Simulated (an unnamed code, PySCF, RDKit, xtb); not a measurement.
# Isomers of C3H9NSn, a sample narrowed down

A sample of isomers of C3H9NSn is drawn. Aim: find which of them has the lowest free energy at 298.15 K, then its properties. The sample is small against all isomers, and the most stable one of this formula need not be in it.

Plan: many cheap relaxations first (GFN2-xTB), then density-functional screening, relaxation at PBE0-D4/def2-SVP, vibrations (at GFN2-xTB) and a final energy. The numbers are computed, not measured.

3 further runs of the same task are left out: 3 set aside as unsound or not needed.

**1. Possible bonding patterns**

Isomers were drawn by moving bonds and hydrogen atoms under normal valences; this is a sample, not all of them. O–O, O–halogen and N–halogen bonds and N–N–N chains are not drawn. That gives 12 candidates. 9 further drawn patterns joined in a later round (c859, c761, c109, c205, c590, c706, c833, c381 and others).

```tsv
label	SMILES	spin
c016	CC[NH][Sn][CH3]	singlet
c023	C[CH](C)[Sn][NH2]	singlet
c155	CC(C)[NH][SnH]	singlet
c239	C[C@H](N)[CH2][SnH]	singlet
c415	CNC[CH2][SnH]	singlet
c453	CCC[NH][SnH]	singlet
c584	CC[CH2][Sn][NH2]	singlet
c692	C[C@H]([SnH])CN	singlet
c700	CC[C@H](N)[SnH]	singlet
c929	NCC[CH2][SnH]	singlet
c933	CN[C@H](C)[SnH]	singlet
c982	C[CH2][Sn][NH]C	singlet
```

Candidates are built by distance geometry, with a force field where one applies, in up to four conformers (letters a to d).

**2. Search with GFN2-xTB**

All 59 starts are relaxed the same way. One of them, c453a (drawn by moving bonds, embedded by distance geometry and UFF), in full:

Contents of start.xyz:

```xyz
14
c453a
C      2.944224     0.037143     1.153864
C      1.975863     1.201245     1.186157
C      0.493131     0.717030     1.361846
N      0.118140     0.006288     0.177772
Sn    -1.823250    -0.683618     0.484375
H      2.721335    -0.589987     0.246869
H      2.913532    -0.600856     2.025015
H      3.982912     0.415874     1.085005
H      2.052234     1.825901     0.324559
H      2.229211     1.852265     2.125250
H     -0.119688     1.600297     1.522745
H      0.414289     0.071988     2.213817
H      0.044707     0.686295    -0.612620
H     -1.866926    -1.759690     1.876920
```

Launch:

```sh
$ xtb start.xyz --gfn 2 --opt
```

What it wrote, shortened:

```text
* xtb version 6.7.1
[...]
          :  # basis functions                  35          :
[...]
          :  # electrons                        30          :
[...]
          :  Hamiltonian                  GFN2-xTB          :
[...]
          :  net charge                          0          :
          :  unpaired electrons                  0          :
[...]
   *** convergence criteria satisfied after 15 iterations ***
[...]
   *** GEOMETRY OPTIMIZATION CONVERGED AFTER 28 ITERATIONS ***
[...]
   *** convergence criteria satisfied after 3 iterations ***
[...]
         ::                     SUMMARY                     ::
         :::::::::::::::::::::::::::::::::::::::::::::::::::::
         :: total energy             -16.053825017823 Eh    ::
         :: gradient norm              0.000632278313 Eh/a0 ::
         :: HOMO-LUMO gap              3.084929144569 eV    ::
         ::.................................................::
         :: SCC energy               -16.232926173665 Eh    ::
         :: -> isotropic ES            0.013635564973 Eh    ::
         :: -> anisotropic ES          0.007792076820 Eh    ::
         :: -> anisotropic XC          0.007604102958 Eh    ::
         :: -> dispersion             -0.009511221115 Eh    ::
         :: repulsion energy           0.179101155842 Eh    ::
         :: add. restraining           0.000000000000 Eh    ::
         :: total charge               0.000000000000 e     ::
         :::::::::::::::::::::::::::::::::::::::::::::::::::::
[...]
        15        2.0000           -0.3651887              -9.9373 (HOMO)
        16                         -0.2518196              -6.8524 (LUMO)
[...]
     #   Z          covCN         q      C6AA      α(0)
     1   6          3.752    -0.101    22.494     6.763
     2   6          3.800    -0.059    21.630     6.622
     3   6          3.751     0.012    20.433     6.446
     4   7          2.593    -0.307    27.925     7.848
     5  50          1.723     0.220   458.475    46.024
     6   1          0.925     0.036     2.503     2.474
     7   1          0.925     0.041     2.436     2.441
     8   1          0.925     0.034     2.532     2.489
     9   1          0.924     0.028     2.613     2.528
    10   1          0.924     0.033     2.543     2.494
    11   1          0.924     0.019     2.748     2.592
    12   1          0.924     0.049     2.338     2.391
    13   1          0.863     0.140     1.472     1.900
    14   1          0.878    -0.145     7.445     4.272
[...]
     #   Z sym  total        # sym  WBO       # sym  WBO       # sym  WBO
 ---------------------------------------------------------------------------
     1   6      3.997 --     2      1.024     7      0.987     8      0.986
                             6      0.977
     2   6      3.998 --     1      1.024     3      0.994     9      0.978
                            10      0.976
     3   6      3.982 --     4      1.027     2      0.994    12      0.976
                            11      0.970
     4   7      3.362 --     5      1.342     3      1.027    13      0.954
     5  50      2.363 --     4      1.342    14      0.961
     6   1      0.999 --     1      0.977
     7   1      0.998 --     1      0.987
     8   1      0.999 --     1      0.986
     9   1      0.999 --     2      0.978
    10   1      0.999 --     2      0.976
[...]
molecular dipole:
                 x           y           z       tot (Debye)
 q only:        0.010       0.089      -0.438
   full:       -0.123       0.202      -1.044       2.722
molecular quadrupole (traceless):
[...]
          | TOTAL ENERGY              -16.053825017823 Eh   |
          | GRADIENT NORM               0.000632278313 Eh/α |
          | HOMO-LUMO GAP               3.084929144569 eV   |
           -------------------------------------------------
[...]
```

**3. What the search left**

59 of the 59 relaxations converged; the search merged 4 into others by its test of bonds and energy. 55 distinct structures remain, the lowest 22 here:

```tsv
label	start	SMILES after	spin	energy (kcal/mol)	note
c155b	drawn	CC(C)[NH][SnH]	singlet	0.0	
c155a	drawn	CC(C)[NH][SnH]	singlet	1.5	
c453a	drawn	CCC[NH][SnH]	singlet	2.9	
c453d	drawn	CCC[NH][SnH]	singlet	3.3	
c453b	drawn	CCC[NH][SnH]	singlet	3.6	
c761a	drawn	CC[N](C)[SnH]	singlet	3.6	
c453c	drawn	CCC[NH][SnH]	singlet	4.9	
c761b	drawn	CC[N](C)[SnH]	singlet	5.5	
c016b	drawn	CC[NH][Sn][CH3]	singlet	13.6	
c239a	drawn	[CH3][CH]1[CH2][SnH][NH2]1 ‡	singlet	15.4	bonds changed
c706b	drawn	[CH3][Sn][N](C)C	singlet	15.6	
c584d	drawn	CC[CH2][Sn][NH2]	singlet	15.7	
c584c	drawn	CC[CH2][Sn][NH2]	singlet	15.7	
c584a	drawn	CC[CH2][Sn][NH2]	singlet	16.2	
c584b	drawn	CC[CH2][Sn][NH2]	singlet	16.2	
c016c	drawn	CC[NH][Sn][CH3]	singlet	16.7	
c023b	drawn	C[CH](C)[Sn][NH2]	singlet	18.1	
c415d	drawn	[CH3][NH]1[CH2][CH2][SnH]1 ‡	singlet	18.2	bonds changed
c023c	drawn	C[CH](C)[Sn][NH2]	singlet	18.2	
c023d	drawn	C[CH](C)[Sn][NH2]	singlet	18.4	
c982d	drawn	C[CH2][Sn][NH]C	singlet	20.2	
c982a	drawn	C[CH2][Sn][NH]C	singlet	20.2
```

‡ marks the bonded skeleton alone, with all bonds drawn single: no Lewis structure was assigned that passes a check against the bond lengths.

**4. Second filter: single points**

A choice of the minima (the low ones first, few conformers of a pattern, up to a cap) and the lowest that fell apart get a single point at r2SCAN-D4/def2-SVP on the tight-binding geometry, and one at HF/STO-3G for comparison. Some singlets are also tried as triplets at the same geometry (label ending in t). Within 30 kcal/mol but not screened, among others: c453b, c453c, c584c, c584a, c584b, c016c, c415d, c023c, c023d, c982d and 17 more. The first, c023b:

Contents of input.yaml:

```yaml
crystal:
  periodic: [false, false, false]
  atoms:
    - {symbol: C, position_ang: [0.271170, 0.707081, 2.689500]}
    - {symbol: C, position_ang: [0.283315, 0.763411, 1.162636]}
    - {symbol: C, position_ang: [-1.142702, 0.645525, 0.631708]}
    - {symbol: "N", position_ang: [0.588500, -2.395869, 0.721696]}
    - {symbol: Sn, position_ang: [1.729031, -0.792376, 0.248034]}
    - {symbol: H, position_ang: [1.271266, 0.860036, 3.095626]}
    - {symbol: H, position_ang: [-0.092056, -0.258643, 3.036039]}
    - {symbol: H, position_ang: [-0.381831, 1.479308, 3.099265]}
    - {symbol: H, position_ang: [0.652124, 1.760429, 0.879415]}
    - {symbol: H, position_ang: [-1.574867, -0.316803, 0.898057]}
    - {symbol: H, position_ang: [-1.778541, 1.426086, 1.052628]}
    - {symbol: H, position_ang: [-1.164071, 0.739344, -0.453945]}
    - {symbol: H, position_ang: [-0.303305, -2.384188, 1.196532]}
    - {symbol: H, position_ang: [0.810856, -3.358362, 0.513737]}
basis:
  gaussian:
    orbitals: def2-SVP
hamiltonian:
  xc: r2scan
  dispersion: d4
scf:
  lower_state_search: "off"
output:
  orbitals: {seedname: orbitals}
```

Launch:

```sh
$ dft run input.yaml --threads 2 --pin off --max-ram 6090MiB --events-out events.jsonl --progress --plain --runs-dir runs
```

What it wrote, shortened:

```text
Warning: RAYON_NUM_THREADS=2 ignored (pool sized by the plan → 2); use --threads N
Functional definition: r2SCAN
  name "r2SCAN"
[...]
1459 factors; their error is unknown
[...]
mean field -10574.93583844 eV, -388.6217241136 hartree, gradient 1.6e-6 eV, S^2 0.000000; 0 other end points of the search recorded, 0 dependent functions left out
reference -10574.93584984 eV, -388.6217245326 hartree; 28, 28 occupied and 99, 99 virtual orbitals, 1459 factors
Total energy: -10575.01940910 eV, -388.6247952790 hartree
Checks for a lower state left out: stability, starts, cluster_reference, orbital_swaps, neighbouring_geometries, increment
```

Wall time 2.6 s (2 threads of Arm Neoverse V2, shared host); peak memory 0.16 GiB.

Relative energies in kcal/mol, each column from its lowest structure that stays in one piece:

```tsv
label	SMILES	spin	GFN2-xTB	HF/STO-3G	r2SCAN-D4/def2-SVP
c584d	CC[CH2][Sn][NH2]	singlet	15.7	1.8	0.0
c023b	C[CH](C)[Sn][NH2]	singlet	18.1	4.5	1.5
c016b	CC[NH][Sn][CH3]	singlet	13.6	0.0	1.5
c155b	CC(C)[NH][SnH]	singlet	0.0	11.6	3.1
c155a	CC(C)[NH][SnH]	singlet	1.5	14.1	4.5
c453a	CCC[NH][SnH]	singlet	2.9	10.7	4.9
c453d	CCC[NH][SnH]	singlet	3.3	10.3	5.1
c706b	[CH3][Sn][N](C)C	singlet	15.6	4.1	8.0
c239a	[CH3][CH]1[CH2][SnH][NH2]1 ‡	singlet	15.4	12.2	8.7
c761a	CC[N](C)[SnH]	singlet	3.6	16.0	11.0
c761b	CC[N](C)[SnH]	singlet	5.5	18.5	12.2
c023bt	C[CH](C)[Sn][NH2]	triplet	–	–	51.5
c584dt	CC[CH2][Sn][NH2]	triplet	–	–	54.5
c016bt	CC[NH][Sn][CH3]	triplet	–	–	57.5
```

‡ marks the bonded skeleton alone, with all bonds drawn single: no Lewis structure was assigned that passes a check against the bond lengths.

Measured from c584d, GFN2-xTB misplaces c761a by 23 kcal/mol against r2SCAN-D4/def2-SVP, so minima dropped on its energies alone could hide the lowest isomer.

**5. Refinement at PBE0-D4/def2-SVP**

4 candidates are relaxed at PBE0-D4/def2-SVP (chosen among the lowest in one piece). The first, c023b:

Contents of input.yaml:

```yaml
crystal:
  periodic: [false, false, false]
  atoms:
    - symbol: C
      position_ang: [0.271170, 0.707081, 2.689500]
    - symbol: C
      position_ang: [0.283315, 0.763411, 1.162636]
    - symbol: C
      position_ang: [-1.142702, 0.645525, 0.631708]
    - symbol: "N"
      position_ang: [0.588500, -2.395869, 0.721696]
    - symbol: Sn
      position_ang: [1.729031, -0.792376, 0.248034]
    - symbol: H
      position_ang: [1.271266, 0.860036, 3.095626]
    - symbol: H
      position_ang: [-0.092056, -0.258643, 3.036039]
    - symbol: H
      position_ang: [-0.381831, 1.479308, 3.099265]
    - symbol: H
      position_ang: [0.652124, 1.760429, 0.879415]
    - symbol: H
      position_ang: [-1.574867, -0.316803, 0.898057]
    - symbol: H
      position_ang: [-1.778541, 1.426086, 1.052628]
    - symbol: H
      position_ang: [-1.164071, 0.739344, -0.453945]
    - symbol: H
      position_ang: [-0.303305, -2.384188, 1.196532]
    - symbol: H
      position_ang: [0.810856, -3.358362, 0.513737]
basis:
  gaussian: {orbitals: def2-SVP}
hamiltonian: {xc: {name: PBE0}, dispersion: d4}
scf: {lower_state_search: "off"}
relax: {f_tol: 0.006}
```

Launch:

```sh
$ dft run input.yaml --threads 2 --pin off --max-ram 6090MiB --events-out events.jsonl --progress --plain --runs-dir runs
```

What it wrote, shortened:

```text
Warning: RAYON_NUM_THREADS=2 ignored (pool sized by the plan → 2); use --threads N
[...]
Functional definition: PBE0
  name "PBE0"
[...]
1529 factors; integrals over basis functions are off by at most 4.1e-4 eV
[...]
mean field -10570.17581098 eV, -388.4467963309 hartree, gradient 3.0e-6 eV, S^2 0.000000; 0 other end points of the search recorded, 0 dependent functions left out
[...]
reference -10570.17583941 eV, -388.4467973756 hartree; 28, 28 occupied and 99, 99 virtual orbitals, 1529 factors
relax step   1: F+E_penalty+E_count = -10570.46056972 eV  Δ(F+E_penalty+E_count) = +0.000e0 eV  max|allowed force component| = 8.218e-1 eV/Å  Δτ_max = 0.0000 Å  (16 SCF iters, accepted)
[...]
relax step   4: F+E_penalty+E_count = -10570.51762218 eV  Δ(F+E_penalty+E_count) = +2.776e-2 eV  max|allowed force component| = 9.335e-1 eV/Å  Δτ_max = 0.1950 Å  (19 SCF iters, rejected (line search))
[...]
Atom 5 at     1.304015     0.733758     3.073066 Å, force     0.000371    -0.000225     0.000816 eV/Å
Atom 6 at    -0.062324    -0.390341     2.967852 Å, force    -0.000275     0.000528    -0.000635 eV/Å
Atom 7 at    -0.358740     1.349184     3.151605 Å, force     0.000817    -0.000058     0.000155 eV/Å
Atom 8 at     0.680850     1.755249     0.878815 Å, force    -0.001184    -0.003724     0.001285 eV/Å
Atom 9 at    -1.587289    -0.332763     0.754138 Å, force     0.000832    -0.001008     0.000717 eV/Å
Atom 10 at    -1.822117     1.404706     1.024974 Å, force     0.001105    -0.000613    -0.000865 eV/Å
Atom 11 at    -1.169943     0.825665    -0.520672 Å, force     0.000277    -0.000213     0.000729 eV/Å
Atom 12 at    -0.260839    -2.237027     1.422618 Å, force    -0.002235     0.001048     0.000364 eV/Å
Atom 13 at     0.815383    -3.260802     0.655401 Å, force    -0.000706     0.005675     0.000325 eV/Å
Dipole moment:    -0.093753    -0.112383     0.062311 e Å
Checks for a lower state left out: stability, starts, cluster_reference, orbital_swaps, neighbouring_geometries, increment
```

Run time: 41 s. Hardware: 2 threads of Arm Neoverse V2, shared host; peak memory 0.33 GiB.

Energy change by step (eV): 0.0000, -0.0400, -0.0848, -0.0571, -0.0890, -0.0867, -0.0936, -0.0948, -0.0951, -0.0953, -0.0957, -0.0957, -0.0957.

After the run. Bond lengths: C1–C2 1.523 Å, C2–C3 1.523 Å, C2–Sn5 2.241 Å, N4–Sn5 2.030 Å, C1–H6 1.103 Å, C1–H7 1.103 Å, C1–H8 1.106 Å, C2–H9 1.105 Å, C3–H10 1.103 Å, C3–H11 1.106 Å, C3–H12 1.103 Å, N4–H13 1.016 Å, N4–H14 1.015 Å. Some angles: C1–C2–C3 112.3°, C1–C2–Sn5 110.9°, C3–C2–Sn5 111.0°, C2–Sn5–N4 92.5°, C1–C2–H9 108.7°, C3–C2–H9 108.7°, Sn5–C2–H9 104.9°, C2–C1–H6 112.4°, C2–C1–H7 111.8°, C2–C1–H8 111.6°.

**6. After refinement**

```tsv
label	spin	r2SCAN-D4/def2-SVP (kcal/mol)	PBE0-D4/def2-SVP, relaxed (kcal/mol)	time
c584d	singlet	0.0	0.0	71 s
c023b	singlet	1.5	1.1	41 s
c016b	singlet	1.5	1.9	35 s
c155b	singlet	3.1	3.6	31 s
```

c584d: Bond lengths: C1–C2 1.522 Å, C2–C3 1.524 Å, C3–Sn5 2.224 Å, N4–Sn5 2.029 Å, C1–H6 1.102 Å, C1–H7 1.105 Å, C1–H8 1.101 Å, C2–H9 1.106 Å, C2–H10 1.106 Å, C3–H11 1.105 Å, C3–H12 1.106 Å, N4–H13 1.015 Å, N4–H14 1.016 Å. Some angles: C1–C2–C3 112.9°, C2–C3–Sn5 114.1°, C3–Sn5–N4 92.8°, C1–C2–H9 108.9°, C1–C2–H10 109.1°, C3–C2–H9 110.6°, C3–C2–H10 109.9°, C2–C1–H6 111.1°, C2–C1–H7 111.4°, C2–C1–H8 112.2°.

c023b: Bond lengths: C1–C2 1.523 Å, C2–C3 1.523 Å, C2–Sn5 2.241 Å, N4–Sn5 2.030 Å, C1–H6 1.103 Å, C1–H7 1.103 Å, C1–H8 1.106 Å, C2–H9 1.105 Å, C3–H10 1.103 Å, C3–H11 1.106 Å, C3–H12 1.103 Å, N4–H13 1.016 Å, N4–H14 1.015 Å. Some angles: C1–C2–C3 112.3°, C1–C2–Sn5 110.9°, C3–C2–Sn5 111.0°, C2–Sn5–N4 92.5°, C1–C2–H9 108.7°, C3–C2–H9 108.7°, Sn5–C2–H9 104.9°, C2–C1–H6 112.4°, C2–C1–H7 111.8°, C2–C1–H8 111.6°.

c016b: Bond lengths: C1–C2 1.524 Å, C2–N4 1.442 Å, C3–Sn5 2.210 Å, N4–Sn5 2.041 Å, C1–H6 1.102 Å, C1–H7 1.102 Å, C1–H8 1.101 Å, C2–H9 1.102 Å, C2–H10 1.108 Å, N4–H11 1.018 Å, C3–H12 1.101 Å, C3–H13 1.102 Å, C3–H14 1.103 Å. Some angles: C1–C2–N4 113.5°, C2–N4–Sn5 132.2°, C3–Sn5–N4 94.7°, C1–C2–H9 109.2°, C1–C2–H10 109.0°, N4–C2–H9 108.7°, N4–C2–H10 110.5°, C2–C1–H6 111.1°, C2–C1–H7 111.3°, C2–C1–H8 110.6°.

c155b: Bond lengths: C1–C2 1.528 Å, C2–C3 1.519 Å, C2–N4 1.447 Å, N4–Sn5 2.042 Å, C1–H6 1.101 Å, C1–H7 1.101 Å, C1–H8 1.102 Å, C2–H9 1.111 Å, C3–H10 1.103 Å, C3–H11 1.100 Å, C3–H12 1.101 Å, N4–H13 1.017 Å, Sn5–H14 1.790 Å. Some angles: C1–C2–C3 111.1°, C1–C2–N4 110.9°, C3–C2–N4 111.6°, C2–N4–Sn5 131.3°, C1–C2–H9 107.2°, C3–C2–H9 107.1°, N4–C2–H9 108.7°, C2–C1–H6 111.0°, C2–C1–H7 111.4°, C2–C1–H8 110.2°.

**7. Are they minima? Harmonic frequencies**

The lowest few go on as finalists. In this search the thermal terms come from GFN2-xTB at its own nearest minimum. The first, c023b:

Contents of start.xyz:

```xyz
14
c023b
C      0.292045     0.606019     2.653193
C      0.266757     0.764318     1.138410
C     -1.142404     0.659819     0.569518
N      0.574005    -2.293566     0.845730
Sn     1.639491    -0.709239     0.156282
H      1.304015     0.733758     3.073066
H     -0.062324    -0.390341     2.967852
H     -0.358740     1.349184     3.151605
H      0.680850     1.755249     0.878815
H     -1.587289    -0.332763     0.754138
H     -1.822117     1.404706     1.024974
H     -1.169943     0.825665    -0.520672
H     -0.260839    -2.237027     1.422618
H      0.815383    -3.260802     0.655401
```

Launch:

```sh
$ xtb start.xyz --gfn 2 --ohess tight
```

What it wrote, shortened:

```text
* xtb version 6.7.1
[...]
          :  # basis functions                  35          :
[...]
          :  # electrons                        30          :
[...]
          :  Hamiltonian                  GFN2-xTB          :
[...]
          :  net charge                          0          :
          :  unpaired electrons                  0          :
[...]
   *** convergence criteria satisfied after 16 iterations ***
[...]
   *** GEOMETRY OPTIMIZATION CONVERGED AFTER 11 ITERATIONS ***
[...]
   *** convergence criteria satisfied after 3 iterations ***
[...]
         ::                     SUMMARY                     ::
         :::::::::::::::::::::::::::::::::::::::::::::::::::::
         :: total energy             -16.029659316776 Eh    ::
         :: gradient norm              0.000120513793 Eh/a0 ::
         :: HOMO-LUMO gap              2.612628847617 eV    ::
         ::.................................................::
         :: SCC energy               -16.216987117962 Eh    ::
         :: -> isotropic ES            0.017990644298 Eh    ::
         :: -> anisotropic ES          0.007568948563 Eh    ::
         :: -> anisotropic XC          0.006923893313 Eh    ::
         :: -> dispersion             -0.009283152627 Eh    ::
         :: repulsion energy           0.187327801186 Eh    ::
         :: add. restraining           0.000000000000 Eh    ::
         :: total charge              -0.000000000000 e     ::
         :::::::::::::::::::::::::::::::::::::::::::::::::::::
[...]
        15        2.0000           -0.3453056              -9.3962 (HOMO)
        16                         -0.2492935              -6.7836 (LUMO)
[...]
molecular dipole:
                 x           y           z       tot (Debye)
 q only:        0.391      -0.557      -0.283
   full:        0.438      -0.295      -0.309       1.556
molecular quadrupole (traceless):
[...]
          | TOTAL ENERGY              -16.029659316775 Eh   |
          | TOTAL ENTHALPY            -15.905486467674 Eh   |
          | TOTAL FREE ENERGY         -15.948278017135 Eh   |
          | GRADIENT NORM               0.000120461578 Eh/α |
[...]
```

**8. Thermal terms of the finalists**

As xtb prints them, at 298.15 K, with its own treatment of low modes:

```tsv
label	SMILES	spin	lowest mode (cm⁻¹)	zero-point (kcal/mol)	G − E (kcal/mol)
c584d	CC[CH2][Sn][NH2]	singlet	14	72.0	50.7
c023b	C[CH](C)[Sn][NH2]	singlet	34	72.1	51.1
c016b	CC[NH][Sn][CH3]	singlet	50	71.9	50.4
c155b	CC(C)[NH][SnH]	singlet	58	70.5	49.9
```

**9. Last filter: a higher level**

Each finalist gets a single point at CCSD(T)/def2-SVP + MP2/def2-TZVPP - MP2/def2-SVP.

c584d, CCSD(T)/def2-SVP:

Contents of input.yaml:

```yaml
crystal:
  periodic: [false, false, false]
  atoms:
    - {symbol: C, position_ang: [1.105631, 1.162561, 2.277378]}
    - {symbol: C, position_ang: [-0.175555, 1.382848, 1.486157]}
    - {symbol: C, position_ang: [-0.864488, 0.080579, 1.096505]}
    - {symbol: N, position_ang: [-0.524043, -2.905580, 0.407230]}
    - {symbol: Sn, position_ang: [0.319508, -1.196055, -0.286678]}
    - {symbol: H, position_ang: [0.909028, 0.596952, 3.202898]}
    - {symbol: H, position_ang: [1.844763, 0.583770, 1.694465]}
    - {symbol: H, position_ang: [1.586874, 2.111278, 2.560767]}
    - {symbol: H, position_ang: [-0.857107, 2.020078, 2.079794]}
    - {symbol: H, position_ang: [0.055753, 1.972194, 0.579810]}
    - {symbol: H, position_ang: [-1.114995, -0.516556, 1.991855]}
    - {symbol: H, position_ang: [-1.820036, 0.279955, 0.577101]}
    - {symbol: H, position_ang: [-0.319023, -3.828522, 0.038370]}
    - {symbol: H, position_ang: [-1.212669, -2.955756, 1.152661]}
basis:
  gaussian: {orbitals: def2-SVP}
correlation: {method: ccsd_t, frozen_orbitals: {"N": 1, C: 1, Sn: 4, H: 0}}
```

Launch:

```sh
$ dft run input.yaml --threads 2 --pin off --max-ram 6090MiB --events-out events.jsonl --progress --plain --runs-dir runs
```

What it wrote, shortened:

```text
Warning: RAYON_NUM_THREADS=2 ignored (pool sized by the plan → 2); use --threads N
Functional definition: HF
  name "HF"
[...]
1396 factors; integrals over basis functions are off by at most 1.2e-3 eV
[...]
mean field -10517.37266282 eV, -386.5063164274 hartree, gradient 3.3e-6 eV, S^2 0.000000; 0 other end points of the search recorded, 0 dependent functions left out
8 core orbitals not correlated: weight in the atoms' cores, before any rotation towards them, 1.000 or more for the frozen orbitals, at most 0.000 for the correlated occupied ones
reference -10517.37266282 eV, -386.5063164274 hartree; 20, 20 occupied and 99, 99 virtual orbitals, 1396 factors
second order -19.30288540 eV of doubles, -0.00000000 eV of singles
cycle   1  -20.28145940 eV  change   -9.8e-1 eV  update   1.1e-1
[...]
cycle  10  -20.98237436 eV  change    2.0e-5 eV  update   2.1e-5
perturbative correction -0.67104019 eV, -0.0246602722 hartree
Total energy: -10539.02607737 eV, -387.3020647348 hartree
```

It took 29 s on 2 threads of Arm Neoverse V2, shared host; peak memory 0.94 GiB.

(Continued in part 2 of 2.)
